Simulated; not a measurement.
# Sc2InN3: one candidate of a structure search, part 3 of 4

Where does this trial cell of Sc2InN3 go when cell and atoms are let free?

DFT PBE, scalar-relativistic, plane waves, PAW. The steps go on from the part before.

### 6 Relaxation on the finer mesh

The end of the coarse run is made exact in the group found at a tolerance of 0.06 Å and reduced to its primitive cell.

The input, input.yaml:

```yaml
crystal:
  lattice:
    - [5.6652945297, 0.0, 0.0]
    - [-2.8326472649, 4.9062889827, 0.0]
    - [0.0, 0.0, 2.9926217843]
  atoms:
    - { symbol: Sc, position: [0.3333333333, 0.6666666667, 0.0] }
    - { symbol: Sc, position: [0.6666666667, 0.3333333333, 0.0] }
    - { symbol: In, position: [0.0, 0.0, 0.0] }
    - { symbol: "N", position: [0.5, 0.0, 0.5], spin: 0.51 }
    - { symbol: "N", position: [0.5, 0.5, 0.5], spin: 0.51 }
    - { symbol: "N", position: [0.0, 0.5, 0.5], spin: 0.51 }
basis:
  ecutwfc: 420
kpoints:
  mp_grid: { grid: [12, 12, 12] }
hamiltonian:
  xc: pbe
scf:
  occupations: { method: gaussian, width: 0.1 }
output:
  forces: true
  stress: true
  eigenvalues: true
  populations: true
magnetization:
  spin_polarized: true
relax:
  adjacent_minimum: "off"
  f_tol: 0.01
  max_steps: 80
  cell: { stress_tol: 0.05 }
```

Run with:

```sh
$ dft run input.yaml --threads 1 --pin off --max-ram 2560MiB --backend cpu --events-out ev --progress --plain --runs-dir out
```

The log of the run:

```text
Warning: RAYON_NUM_THREADS=1 ignored (pool sized by the plan → 1); use --threads N
Engine: dft, aarch64-unknown-linux-gnu
Pseudopotentials: kind: paw
Pseudopotential: Sc, paw, valence charge 11, recommended cutoff 420 eV (normal), Sc.paw
Pseudopotential: In, paw, valence charge 13, recommended cutoff 420 eV (normal), In.paw
Pseudopotential: N, paw, valence charge 5, recommended cutoff 420 eV (normal), N.paw
Functional definition: PBE
  parameter kappa = 0.804
  parameter beta = 0.06672455060314922
  exchange = pbe_x(kappa = kappa, mu = beta*pi^2/3)
  correlation = pbe_c(beta = beta)
Crystal: 6 atoms, lattice volume = 83.182 Å³
Basis set: ecut = 420 eV, 1631 PW (Γ), exchange–correlation on 80×80×48 points (8 copies of the dense FFT grid, shifted against one another)
Bands: 32, of which v1, the nominal top of the filled ones, is band 25 counted from 1 (24 counted from 0)
Symmetry: 24 space group operations
Space group: P6/mmm (ITA 191), of the structure as read, at distance tolerance 4.4e-5 Å
Magnetic group: BNS 191.233 (UNI 1463), of the structure as read, at distance tolerance 4.4e-5 Å
k-points: 133 of 1728
Non-local potential: Sc, projectors of the file, l = 0: 3, l = 1: 2, l = 2: 3, l = 3: 1
Non-local potential: In, projectors of the file, l = 0: 2, l = 1: 2, l = 2: 2, l = 3: 2
Non-local potential: N, projectors of the file, l = 0: 2, l = 1: 2, l = 2: 1
PAW form: soft (Blöchl's): semilocal exchange-correlation on the pseudo side does not see the compensation charge
PAW one-centre angular grid: Sc, 590 points (default); XC on 64 Gauss nodes
PAW one-centre angular grid: In, 590 points (default); XC on 64 Gauss nodes
PAW one-centre angular grid: N, 110 points (default); XC on 64 Gauss nodes
Initial density: superposition of atomic densities (chi_scale 0.1, normalization cell, long waves kept (reshape's long-wave potential 0.03 eV rms))
Starting moments: Σ|m| = 1.53 μB on 3 of 6 sites
Initial wavefunctions: pseudopotential atomic-orbital guess
Functional: x = pbe(κ = 0.804, μ = 0.2195149727645171), c = pbe(β = 0.06672455060314922)
SCF iter   1: F=—  HF=-11019.927436 eV  |F-HF|=—  |Δ(HF+E_count)|=         —  Δρ=3.37e-2 (↑3.11e-2 ↓3.37e-2)  dr2=4.32e0  dr2_m=5.40e-2  M=0.829 μB ∫|m|=0.997 μB  β_m=0.30  ethr=3.10e-3  ⟨swp⟩=5.0  Hψ=31059  notcnv=0
Mixer restart at iter 1: flushing history
preconditioner: auto → Kerker (q_TF=auto, 2.506 Å⁻¹)  [metal: Δε(μ)=0.002 eV  Ē_g=10.267 eV  σ=0.100 eV  W_gap=0.01  n_scr=26 (ndim 8)  ℏωp=23.7 eV  f_vac=0.000  D(μ)=3.23/eV (n_scr^D=32)]
spin=Collinear: Kerker preconditioning applied to the charge; magnetization (m = ρ↑ − ρ↓) channel mixes plain (no charge-response kernel on spin).
SCF iter   2: F=—  HF=-11021.050922 eV  |F-HF|=—  |Δ(HF+E_count)|=    1.12e0  Δρ=2.42e-2 (↑1.92e-2 ↓2.42e-2)  dr2=2.31e0  dr2_m=2.58e-2  M=0.867 μB ∫|m|=0.997 μB  β_m=0.53  ethr=3.10e-3  ⟨swp⟩=2.0  Hψ=11749  notcnv=0  defer=498
SCF iter   3: F=—  HF=-11024.336678 eV  |F-HF|=—  |Δ(HF+E_count)|=    3.29e0  Δρ=1.25e-2 (↑9.46e-3 ↓1.25e-2)  dr2=1.20e0  dr2_m=4.92e-3  M=0.877 μB ∫|m|=0.970 μB  β_m=0.77  ethr=3.10e-3  ⟨swp⟩=2.1  Hψ=11775  notcnv=0  defer=495
SCF iter   4: F=—  HF=-11023.770505 eV  |F-HF|=—  |Δ(HF+E_count)|=   5.66e-1  Δρ=1.01e-2 (↑7.93e-3 ↓1.01e-2)  dr2=2.21e-1  dr2_m=3.27e-3  M=0.991 μB ∫|m|=1.038 μB  β_m=0.88  ethr=2.39e-3  ⟨swp⟩=3.0  Hψ=15883  notcnv=0  defer=514
SCF iter   5: F=—  HF=-11024.367111 eV  |F-HF|=—  |Δ(HF+E_count)|=         —  Δρ=3.21e-3 (↑3.21e-3 ↓2.75e-3)  dr2=1.90e-2  dr2_m=4.66e-3  M=1.138 μB ∫|m|=1.196 μB  β_m=0.88  ethr=4.41e-4  ⟨swp⟩=2.1  Hψ=14799  notcnv=0  defer=499
Mixer restart at iter 5: flushing history
SCF iter   6: F=—  HF=-11024.368042 eV  |F-HF|=—  |Δ(HF+E_count)|=   9.31e-4  Δρ=2.13e-3 (↑2.13e-3 ↓2.10e-3)  dr2=2.03e-3  dr2_m=3.09e-3  M=1.223 μB ∫|m|=1.292 μB  β_m=0.94  ethr=3.81e-5  ⟨swp⟩=3.0  Hψ=16676  notcnv=0  defer=501
SCF iter   7: F=—  HF=-11024.369279 eV  |F-HF|=—  |Δ(HF+E_count)|=   1.24e-3  Δρ=1.81e-3 (↑1.81e-3 ↓1.55e-3)  dr2=5.81e-4  dr2_m=2.04e-3  M=1.324 μB ∫|m|=1.405 μB  β_m=0.70  ethr=4.06e-6  ⟨swp⟩=2.0  Hψ=14208  notcnv=0  defer=496
SCF iter   8: F=—  HF=-11024.369891 eV  |F-HF|=—  |Δ(HF+E_count)|=   6.11e-4  Δρ=1.31e-3 (↑1.31e-3 ↓1.05e-3)  dr2=8.97e-5  dr2_m=1.04e-3  M=1.429 μB ∫|m|=1.523 μB  β_m=0.47  ethr=1.16e-6  ⟨swp⟩=2.1  Hψ=14057  notcnv=0  defer=501
SCF iter   9: F=—  HF=-11024.370348 eV  |F-HF|=—  |Δ(HF+E_count)|=   4.57e-4  Δρ=5.45e-4 (↑5.16e-4 ↓5.45e-4)  dr2=2.34e-5  dr2_m=2.04e-4  M=1.527 μB ∫|m|=1.638 μB  β_m=0.77  ethr=1.79e-7  ⟨swp⟩=3.0  Hψ=16418  notcnv=0  defer=499
SCF iter  10: F=—  HF=-11024.370439 eV  |F-HF|=—  |Δ(HF+E_count)|=   9.13e-5  Δρ=2.30e-4 (↑2.30e-4 ↓2.00e-4)  dr2=1.50e-5  dr2_m=3.22e-5  M=1.598 μB ∫|m|=1.723 μB  β_m=0.88  ethr=4.67e-8  ⟨swp⟩=3.0  Hψ=16951  notcnv=0  defer=499
SCF iter  11: F=—  HF=-11024.370471 eV  |F-HF|=—  |Δ(HF+E_count)|=   3.19e-5  Δρ=8.84e-5 (↑7.67e-5 ↓8.84e-5)  dr2=1.71e-6  dr2_m=5.02e-6  M=1.575 μB ∫|m|=1.695 μB  β_m=0.90  ethr=2.99e-8  ⟨swp⟩=2.9  Hψ=14464  notcnv=0  defer=499
SCF iter  12: F=—  HF=-11024.370472 eV  |F-HF|=—  |Δ(HF+E_count)|=   9.65e-7  Δρ=3.14e-5 (↑2.28e-5 ↓3.14e-5)  dr2=4.03e-7  dr2_m=5.29e-7  M=1.579 μB ∫|m|=1.700 μB  β_m=0.95  ethr=3.42e-9  ⟨swp⟩=2.1  Hψ=11832  notcnv=0  defer=499
SCF iter  13: F=—  HF=-11024.370472 eV  |F-HF|=—  |Δ(HF+E_count)|=   1.76e-7  Δρ=8.60e-6 (↑7.37e-6 ↓8.60e-6)  dr2=2.16e-8  dr2_m=4.63e-8  M=1.581 μB ∫|m|=1.703 μB  β_m=0.97  ethr=8.05e-10  ⟨swp⟩=2.0  Hψ=11801  notcnv=0  defer=499
SCF iter  14: F=—  HF=-11024.370472 eV  |F-HF|=—  |Δ(HF+E_count)|=   1.71e-8  Δρ=1.08e-6 (↑1.08e-6 ↓3.92e-7)  dr2=1.15e-9  dr2_m=1.45e-10  M=1.582 μB ∫|m|=1.704 μB  β_m=0.99  ethr=4.32e-11  ⟨swp⟩=2.8  Hψ=13692  notcnv=0  defer=499
SCF iter  15: F=-11024.370472 eV  HF=-11024.370472 eV  |F-HF|=2.18e-11  |Δ(HF+E_count)|=  1.64e-10  Δρ=6.88e-7 (↑6.88e-7 ↓4.55e-7)  dr2=1.56e-10  dr2_m=2.20e-10  M=1.582 μB ∫|m|=1.704 μB  ethr=2.30e-12  ⟨swp⟩=7.6  Hψ=32914  notcnv=0
SCF 1 converged in 15 iterations: F = -11024.370472 eV  dr2 = 1.56e-10
relax step   1: F+E_penalty+E_count = -11024.37047188 eV  Δ(F+E_penalty+E_count) = +0.000e0 eV  max|allowed force component| = 3.036e-18 eV/Å  Δτ_max = 0.0000 Å  P = +0.455 GPa  Ω = 83.182 Å³  (15 SCF iters, dr2 threshold 1.00e-7 eV, accepted)
[... 19 lines left out ...]
relax step   2: F+E_penalty+E_count = -11024.37077612 eV  Δ(F+E_penalty+E_count) = -3.042e-4 eV  max|allowed force component| = 2.313e-18 eV/Å  Δτ_max = 0.0000 Å  P = +0.019 GPa  Ω = 83.714 Å³  energy of the carried Pulay correction = -1.048e-3 eV  (8 SCF iters, dr2 threshold 6.00e-7 eV, accepted)
[... 13 lines left out ...]
relax step   3: F+E_penalty+E_count = -11024.37120393 eV  Δ(F+E_penalty+E_count) = -4.278e-4 eV  max|allowed force component| = 3.373e-18 eV/Å  Δτ_max = 0.0000 Å  P = +0.005 GPa  Ω = 83.640 Å³  energy of the carried Pulay correction = -9.220e-4 eV  (6 SCF iters, dr2 threshold 3.98e-7 eV, accepted)
[... 14 lines left out ...]
relax step   4: F+E_penalty+E_count = -11024.37219168 eV  Δ(F+E_penalty+E_count) = -9.877e-4 eV  max|allowed force component| = 4.048e-18 eV/Å  Δτ_max = 0.0000 Å  P = +0.022 GPa  Ω = 83.640 Å³  stress off target by 4.37e-2 GPa  SCF on the basis re-selected at this cell (its energy is not comparable with the rows above)  (8 SCF iters)
basis re-selected at this cell: Δ(F+E_penalty+E_count) = -9.877e-4 eV, ΔP = +0.017 GPa vs the last step (what re-selecting the basis moved, of the pressure what is left beyond the Pulay correction that the steps carried, after the strain that the cell walked since its last selection, with what the two solves' SCF thresholds leave and, on support functions, any second-order correction that the steps lacked; it is no measure of the basis error at this ecutwfc). The dense FFT grid was sized anew with the basis: this SCF ran on 40×40×20 points, the steps before it on 40×40×24, so part of this shift can come from that change (see relax.cell in the input reference). This SCF's stress stands 4.37e-2 GPa from its target on what of the cell is left free (relax.cell.stress_tol is 5.00e-2 GPa) and its largest allowed force component is 4.05e-18 eV/Å (relax.f_tol is 1.00e-2 eV/Å): within both
SCF converged after 8 iterations
Magnetization: 1.6592 μB (25.8296 up, 24.1704 down)
Absolute magnetization: 1.7852 μB (∫|ρ↑−ρ↓|, with the PAW one-centre terms)
Spin contamination: 0.0288 ħ² per cell (⟨S²⟩ above its minimum at these occupations)
Per-site moments (μB) at R_I (Å): [(-0.012538119966154431, 0.9153523418527123), (-0.012538119966154438, 0.9153523418527123), (0.043388144992453324, 1.231537115683817), (0.4795164515331094, 0.9153523418527123), (0.47951645153310957, 0.9153523418527125), (0.47951645153310946, 0.9153523418527123)]
Free energy (F): -11024.372192 eV
Harris-Foulkes:  -11024.372192 eV  (|F-HF|=3.64e-12)
Internal energy: -11024.355115 eV  (E = F + TS)
E sigma→0 (E₀):  -11024.363653 eV
Entropy (-TS):   -0.017077 eV (-2.846 meV/atom)
Fermi energy:    9.931953 eV
--- Per-component energies (eV) ---
  E_band       = -261.122216
  E_kinetic    = 1150.718358
  E_local      = -3020.075290  (includes V_loc(G=0)·N_el)
  E_nonlocal   = 664.707558
  E_hartree    = 1057.564649
  E_xc         = -606.722284
  E_vxc        = -589.637622  (∫ρ·V_xc dr)
  E_paw        = -6440.428007  (= ΣΔE_a)
  E_vpaw       = -581.964808  (= ΣTr[D̂ρ^β])
  E_aug_tail   = 0.000311  (compensation charges beyond the density's cutoff)
  E_ewald      = -3830.120412
  E_smearing   = -0.017077  (= −TS)
  E_closure    = -0.000000  (closes the sum)
  Σ components = -11024.372192   (vs F -11024.372192, Δ=0.00e0)
--- Forces (eV/Å), atoms counted from 1 ---
  atom   1  Sc    -0.00000000    -0.00000000     0.00000000
  atom   2  Sc     0.00000000     0.00000000     0.00000000
  atom   3  In     0.00000000     0.00000000     0.00000000
  atom   4  N      0.00000000     0.00000000     0.00000000
  atom   5  N      0.00000000    -0.00000000     0.00000000
  atom   6  N      0.00000000    -0.00000000     0.00000000
  max |Σ_I F_I| component: 1.45e-19 eV/Å
--- Stress (GPa, compression-positive) ---
        0.043705       0.000000       0.000000
       -0.000000       0.043705       0.000000
        0.000000       0.000000      -0.021677
  P = ⅓ Tr σ = 0.0219 GPa (0.219 kbar)
--- Band table (eV; the first three rows and the last of 266) ---
  k-point 0 ↑: bands = ["-37.5798", "-37.5436", "-16.4621", "-16.4621", "-16.2314", "-16.2314", "-15.9103", "-15.8530", "-4.7123", "-4.3138", "-4.3138", "-4.1230", "-4.1230", "-3.9369", "-2.1732", "-2.1732", "4.7720", "5.4781", "5.9832", "5.9832", "8.7343", "8.7343", "9.8239", "9.8380", "9.8380", "9.9142", "12.1465", "14.0326", "14.0326", "14.4842", "14.4842", "14.9296"]
[... 3 lines left out ...]
--- Relaxed structure (3 steps of the walk, 3 accepted, 1 SCFs on fresh bases) ---
  F+E_penalty+E_count = -11024.37219168 eV   max|allowed force component| = 4.048e-18 eV/Å   (the final SCF, on the basis selected at the relaxed cell)
  cell:  # Å, volume = 83.6402 Å³
    - [5.687619878785943, 2.8981297376412204e-11, 0.0]
    - [-2.8438099394180703, 4.9256233020835065, 0.0]
    - [0.0, 0.0, 2.98554452286986]
  atoms:
    - { symbol: Sc, position: [0.33333333333333337, 0.6666666666666669, 0.0] }
    - { symbol: Sc, position: [0.6666666666666667, 0.33333333333333337, 0.0] }
    - { symbol: In, position: [8.806899875216622e-36, 6.74683473311851e-36, 0.0] }
    - { symbol: N, position: [0.5, 0.0, 0.49999999999999994] }
    - { symbol: N, position: [0.5, 0.5, 0.49999999999999994] }
    - { symbol: N, position: [0.0, 0.5, 0.49999999999999994] }
--- Löwdin populations: 6 sites ---
  site symbol       q [e]    m [muB]
     0     Sc     10.1207    -0.0505
     1     Sc     10.1207    -0.0505
     2     In     12.7318     0.0022
     3      N      5.6348     0.5846
     4      N      5.6348     0.5846
     5      N      5.6348     0.5846
  spilling = 0.002447 (of n_electrons = 50.000000)
```

Run time: 3.7 min. Hardware: 1 thread of Arm Neoverse V2, shared host; peak memory 0.77 GiB.

Step by step:

| step | E - E(step 1) (eV/cell) | largest force component (eV/Å) | pressure (GPa) | volume (Å³) |
| --- | --- | --- | --- | --- |
| 1 | 0.0000 | 0.0000 | 0.45 | 83.18 |
| 2 | -0.0003 | 0.0000 | 0.02 | 83.71 |
| 3 | -0.0007 | 0.0000 | 0.00 | 83.64 |
| 4 | -0.0017 | 0.0000 | 0.02 | 83.64 |

Step 1 is the start. Step 4 repeats the geometry before it on a plane-wave basis chosen anew for that cell, so its energy need not be comparable with the rows above.

|  | before | after | change |
| --- | --- | --- | --- |
| a (Å) | 5.665 | 5.688 | +0.4 % |
| b (Å) | 5.665 | 5.688 | +0.4 % |
| c (Å) | 2.993 | 2.986 | -0.2 % |
| volume (Å³/atom) | 13.86 | 13.94 | +0.6 % |
| shortest distance (Å) | 2.217 | 2.219 | +0.1 % |
| space group (0.01 Å) | P6/mmm | P6/mmm | same |

Forces and stress were held to the start's 24 operations: a distortion of lower symmetry was not tested.

Site by site:

| atom | moment in the atom's sphere (μB) | Löwdin electrons |
| --- | --- | --- |
| Sc1 | -0.01 | 10.12 |
| Sc2 | -0.01 | 10.12 |
| In3 | 0.04 | 12.73 |
| N4 | 0.48 | 5.63 |
| N5 | 0.48 | 5.63 |
| N6 | 0.48 | 5.63 |

[end of part 3 of 4]
